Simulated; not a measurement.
**Two self-consistent states of MnCl2, rutile type**

An SCF can end in more than one state. Here MnCl2, rutile type, a borrowed structure type, volume estimated, is run from each state found earlier: which lies lowest, and what else changes?

All numbers below are computed with an electronic-structure code (DFT, r2SCAN, plane waves, PAW).

## (1) The system as given

The structure is tetragonal, space group P4_2/mnm (No. 136). Conventional cell: a = 5.995 Å, b = 5.995 Å, c = 3.941 Å, α = 90.00°, β = 90.00°, γ = 90.00°. Around Mn (site symmetry mmm) lie 6 Cl at 2.58 Å. Cl (site symmetry m2m) has 3 Mn at 2.58 Å as nearest neighbours.

Coordinates:

```
Mn Cl
1.0
     5.99522    0.00000    0.00000
     0.00000    5.99522    0.00000
     0.00000    0.00000    3.94097
Mn Cl
2 4
Direct
  0.00000 0.00000 0.00000
  0.50000 0.50000 0.50000
  0.30400 0.30400 0.00000
  0.69600 0.69600 0.00000
  0.80400 0.19600 0.50000
  0.19600 0.80400 0.50000
```

The states: A, Mn1 up, Mn2 down (collinear spin); B, Mn1 up, Mn2 up (collinear spin). Each run reads its own saved solution as saved_state.

## (2) State A: the run

input.yaml

```yaml
crystal:
  lattice:
    - [5.99522309, 0.0, 0.0]
    - [0.0, 5.99522309, 0.0]
    - [0.0, 0.0, 3.94096995]
  atoms:
    - { symbol: Mn, position: [0.0, 0.0, 0.0], spin: 5.0 }
    - { symbol: Mn, position: [0.5, 0.5, 0.5], spin: -5.0 }
    - { symbol: Cl, position: [0.304, 0.304, 0.0] }
    - { symbol: Cl, position: [0.696, 0.696, 0.0] }
    - { symbol: Cl, position: [0.804, 0.196, 0.5] }
    - { symbol: Cl, position: [0.196, 0.804, 0.5] }
kpoints:
  mp_grid: { grid: [4, 4, 6], shift: [0, 0, 0] }
  band_path:
    path:
      - [0.0, 0.0, 0.0]
      - [0.0, 0.5, 0.0]
      - [0.5, 0.5, 0.0]
      - [0.0, 0.0, 0.0]
      - [0.0, 0.0, 0.5]
      - [0.0, 0.5, 0.5]
      - [0.5, 0.5, 0.5]
      - [0.0, 0.0, 0.5]
      - [0.0, 0.5, 0.0]
      - [0.0, 0.5, 0.5]
      - [0.5, 0.5, 0.0]
    npoints: 6
magnetization:
  spin_polarized: true
scf:
  occupations: { method: fermi_dirac, width: 0.0101 }
  lower_state_search: "off"
  max_iter: 200
hamiltonian:
  pseudopotentials: { kind: paw }
  xc: r2scan
basis:
  ecutwfc: 500
  fft_grid_basis: typed
output:
  forces: true
  stress: true
  eigenvalues: true
  bader: true
  populations: true
  elf: true
  write_potential: true
  volumetric_format: npy
  dos:
    e_range: [-12, 8]
    de: 0.05
    projected: { site_lists: { Cl: [Cl], Mn: [Mn] } }
checkpoint:
  read: saved_state
```

## (4) State B: the run

Edit input.yaml of step 2 so:

```diff
@@ -7,3 +7,3 @@
     - { symbol: Mn, position: [0.0, 0.0, 0.0], spin: 5.0 }
-    - { symbol: Mn, position: [0.5, 0.5, 0.5], spin: -5.0 }
+    - { symbol: Mn, position: [0.5, 0.5, 0.5], spin: 5.0 }
     - { symbol: Cl, position: [0.304, 0.304, 0.0] }
@@ -14,16 +14,2 @@
   mp_grid: { grid: [4, 4, 6], shift: [0, 0, 0] }
-  band_path:
-    path:
-      - [0.0, 0.0, 0.0]
-      - [0.0, 0.5, 0.0]
-      - [0.5, 0.5, 0.0]
-      - [0.0, 0.0, 0.0]
-      - [0.0, 0.0, 0.5]
-      - [0.0, 0.5, 0.5]
-      - [0.5, 0.5, 0.5]
-      - [0.0, 0.0, 0.5]
-      - [0.0, 0.5, 0.0]
-      - [0.0, 0.5, 0.5]
-      - [0.5, 0.5, 0.0]
-    npoints: 6
 magnetization:
```

(Steps that only read results are left out.)

What does the calculation give? Wanted: for each run, free energy; largest site moment; size of the net moment; gap; pressure; largest force.

**Answer**, as computed:

| state | free energy (meV/atom) | largest site moment (μB) | size of the net moment (μB/cell) | gap (eV) | pressure (GPa) | largest force (eV/Å) | SCF cycles |
| --- | --- | --- | --- | --- | --- | --- | --- |
| A | 0.0 | 4.48 | 0.00 | 3.26 | -2.6 | 0.01 | 9 |
| B | 13.1 | 4.52 | 10.00 | 2.75 | -2.1 | 0.01 | 8 |

State A wins by 13.1 meV per atom over B. Gaps that take in a band path and gaps read on the mesh alone aren't sampled alike. Every run converged, so convergence alone does not show that a state is the lowest.

These are semilocal Kohn-Sham gaps, which aren't the measured quantity. Such gaps usually fall short of the measured ones.

Run times: of two timed runs behind this (inputs of 6 atoms), the shorter took 60 s of wall time and the longer 99 s, on one thread (processor not recorded). The program was a development build.
